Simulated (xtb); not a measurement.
**GFN0-xTB run of C3H5OSi− (SMILES O[SiH-]C1=CC1)**

Aim: the vertical singlet–triplet gap of C3H5OSi− at GFN0-xTB, from 2 runs. 

The results are computed with xtb 6.7.1.

5 further runs of the same task are left out: 1 that didn't finish, 4 set aside as unsound or not needed.

**1. The system as given**

C3H5OSi−: 10 atoms, total charge -1, spin state singlet. As SMILES, `O[SiH-]C1=CC1`. The coordinates come from a GFN2-xTB relaxation. This is one conformer, not always the lowest.

Bond lengths: O1–Si2 1.697 Å, Si2–C3 1.845 Å, C3–C4 1.327 Å, C3–C5 1.519 Å, C4–C5 1.476 Å, O1–H6 0.959 Å, Si2–H7 1.519 Å, C4–H8 1.068 Å, C5–H9 1.099 Å, C5–H10 1.098 Å. Some angles: O1–Si2–C3 108.3°, Si2–C3–C4 149.7°, Si2–C3–C5 135.4°, C4–C3–C5 62.1°, C3–C4–C5 65.4°, C3–C5–C4 52.6°, O1–Si2–H7 101.2°, C3–Si2–H7 100.2°, Si2–O1–H6 115.9°, C3–C4–H8 152.5°.

**2. Energy and forces at GFN0-xTB**

Contents of in.coord:

```
$coord angs
    -2.2371700     0.9301800    -1.2181900  O
    -0.5480900     0.8257800    -1.3447400  Si
     0.0821200    -0.1329800     0.0998900  C
     0.1429900    -1.2694700     0.7826200  C
     1.4458800    -0.6092800     0.5686800  C
    -2.5747500     1.2607200    -0.3834900  H
    -0.1336700     2.2300000    -0.9382300  H
    -0.2987900    -2.1455900     1.2045900  H
     1.9551400    -0.0791600     1.3851000  H
     2.1663500    -1.0102100    -0.1562400  H
$end
```

The run is started by

```sh
$ xtb in.coord --chrg -1 --grad --json --gfn 0 | tee in.out
```

The log of the run (excerpt; [...] marks lines left out):

```text
* xtb version 6.7.1
[...]
          :  # basis functions                  36          :
[...]
          :  # electrons                        28          :
[...]
 Zeroth order Hamiltonian       ...        0 min,  0.000 sec ( 12.152%)
[...]
         ::                     SUMMARY                     ::
         :::::::::::::::::::::::::::::::::::::::::::::::::::::
         :: total energy             -15.447403204992 Eh    ::
         :: gradient norm              0.049135405007 Eh/a0 ::
         :: HOMO-LUMO gap              1.478425605784 eV    ::
         ::.................................................::
         :: H0 energy                -14.417396768265 Eh    ::
         :: repulsion energy           0.189028353039 Eh    ::
         :: electrostat energy        -1.215993846305 Eh    ::
         :: -> Gsolv                   0.000000000000 Eh    ::
         ::    -> Gsasa                0.000000000000 Eh    ::
         ::    -> Gshift               0.000000000000 Eh    ::
         :: dispersion energy         -0.003040943461 Eh    ::
         :: short-range corr.         -0.000000000000 Eh    ::
         :: add. restraining           0.000000000000 Eh    ::
         :: total charge              -1.000000000000 e     ::
         :::::::::::::::::::::::::::::::::::::::::::::::::::::
[...]
        14        2.0000           -0.3378796              -9.1942 (HOMO)
        15                         -0.2835485              -7.7157 (LUMO)
[...]
     #   Z          covCN         q      C6AA      α(0)
     1   8 O        1.572    -0.900    33.444     7.818
     2  14 Si       2.550     0.539   197.891    30.121
     3   6 C        2.837    -0.309    38.634    10.154
     4   6 C        2.887    -0.207    35.274     9.706
     5   6 C        3.801    -0.086    24.782     7.174
     6   1 H        0.808     0.271     0.815     1.418
     7   1 H        0.897    -0.202    11.013     5.193
     8   1 H        0.927    -0.008     3.207     2.801
     9   1 H        0.923    -0.043     3.932     3.101
    10   1 H        0.924    -0.054     4.181     3.198
[...]
     #   Z sym  total        # sym  WBO       # sym  WBO       # sym  WBO
 ---------------------------------------------------------------------------
     1   8 O    2.159 --     2 Si   1.149     6 H    0.958
     2  14 Si   3.431 --     1 O    1.149     3 C    1.054     7 H    0.920
                             4 C    0.223
     3   6 C    3.786 --     4 C    1.758     2 Si   1.054     5 C    0.911
     4   6 C    3.961 --     3 C    1.758     5 C    0.983     8 H    0.967
                             2 Si   0.223
     5   6 C    3.905 --     4 C    0.983     9 H    0.972    10 H    0.971
                             3 C    0.911
     6   1 H    0.984 --     1 O    0.958
     7   1 H    0.967 --     2 Si   0.920
     8   1 H    0.990 --     4 C    0.967
     9   1 H    0.995 --     5 C    0.972
    10   1 H    0.990 --     5 C    0.971
[...]
          | TOTAL ENERGY              -15.447403204992 Eh   |
          | GRADIENT NORM               0.049135405007 Eh/α |
          | HOMO-LUMO GAP               1.478425605784 eV   |
           -------------------------------------------------
[...]
```

Standard error:

```text
normal termination of xtb
```

Run time: 0.043 s. Hardware: 1 thread of Intel Xeon Platinum 8259CL at 2.50GHz (Skylake/Cascade Lake), shared host.

**3. The triplet at the same level**

Contents of .CHRG:

```
-1
```

Contents of .UHF:

```
2
```

Contents of coord:

```
$coord
     -4.227638594229      1.757785446604     -2.302045467758  o
     -1.035739991646      1.560498039193     -2.541190308829  si
      0.155184309354     -0.251295780053      0.188764742589  c
      0.270211938560     -2.398950623429      1.478937459655  c
      2.732317209074     -1.151372333212      1.074649452552  c
     -4.865572339380      2.382415519838     -0.724691071533  h
     -0.252599691079      4.214089257915     -1.772997741908  h
     -0.564631268777     -4.054577475736      2.276345192463  h
      3.694679135301     -0.149590720025      2.617459655219  h
      4.093808190083     -1.909020228358     -0.295250809712  h
$end
```

The run is started by

```sh
$ xtb coord --json --grad --gfn0 > out.txt 2> xtb.err
```

The log of the run (excerpt; [...] marks lines left out):

```text
* xtb version 6.7.1
[...]
          :  # basis functions                  36          :
[...]
          :  # electrons                        28          :
[...]
 Zeroth order Hamiltonian       ...        0 min,  0.001 sec ( 11.156%)
[...]
         ::                     SUMMARY                     ::
         :::::::::::::::::::::::::::::::::::::::::::::::::::::
         :: total energy             -15.393072063704 Eh    ::
         :: gradient norm              0.130054248116 Eh/a0 ::
         :: HOMO-LUMO gap              1.403236840151 eV    ::
         ::.................................................::
         :: H0 energy                -14.363065626973 Eh    ::
         :: repulsion energy           0.189028353034 Eh    ::
         :: electrostat energy        -1.215993846305 Eh    ::
         :: -> Gsolv                   0.000000000000 Eh    ::
         ::    -> Gsasa                0.000000000000 Eh    ::
         ::    -> Gshift               0.000000000000 Eh    ::
         :: dispersion energy         -0.003040943461 Eh    ::
         :: short-range corr.         -0.000000000000 Eh    ::
         :: add. restraining           0.000000000000 Eh    ::
         :: total charge              -1.000000000000 e     ::
         :::::::::::::::::::::::::::::::::::::::::::::::::::::
[...]
        15        1.0000           -0.2835485              -7.7157 (HOMO)
        16                         -0.2319805              -6.3125 (LUMO)
[...]
     #   Z          covCN         q      C6AA      α(0)
     1   8 o        1.572    -0.900    33.444     7.818
     2  14 si       2.550     0.539   197.891    30.121
     3   6 c        2.837    -0.309    38.634    10.154
     4   6 c        2.887    -0.207    35.274     9.706
     5   6 c        3.801    -0.086    24.782     7.174
     6   1 h        0.808     0.271     0.815     1.418
     7   1 h        0.897    -0.202    11.013     5.193
     8   1 h        0.927    -0.008     3.207     2.801
     9   1 h        0.923    -0.043     3.932     3.101
    10   1 h        0.924    -0.054     4.181     3.198
[...]
          | TOTAL ENERGY              -15.393072063704 Eh   |
          | GRADIENT NORM               0.130054248116 Eh/α |
          | HOMO-LUMO GAP               1.403236840151 eV   |
           -------------------------------------------------
[...]
```

Standard error:

```text
normal termination of xtb
```

It took 0.055 s on 1 thread of Intel Xeon Platinum 8259CL at 2.50GHz (Skylake/Cascade Lake), shared host.

**4. Results**

At GFN0-xTB:

| quantity | value |
| --- | --- |
| singlet: total energy | -15.44740 Eh |
| singlet: HOMO energy | -9.19 eV |
| singlet: LUMO energy | -7.72 eV |
| singlet: HOMO–LUMO gap | 1.48 eV |
| singlet: dispersion energy | -7.98 kJ/mol |
| singlet: largest force on an atom | 1.688 eV/Å |
| singlet: mean polarisability (D4 model) | 80.7 bohr³ |
| triplet: total energy | -15.39307 Eh |
| triplet: HOMO energy (partly filled) | -7.72 eV |
| triplet: LUMO energy | -6.31 eV |
| triplet: dispersion energy | -7.98 kJ/mol |
| triplet: largest force on an atom | 4.606 eV/Å |
| triplet: mean polarisability (D4 model) | 80.7 bohr³ |
| vertical energy of the triplet above the singlet | 1.478 eV |

The method runs without spin polarisation, so open shells lack the exchange term that lowers high spin: such gaps come out too high and can have the wrong sign. The largest force (singlet) is 1.69 eV/Å: the shape isn't a stationary point for this species at this level. At this shape the triplet lies 1.48 eV (143 kJ/mol) above the singlet.
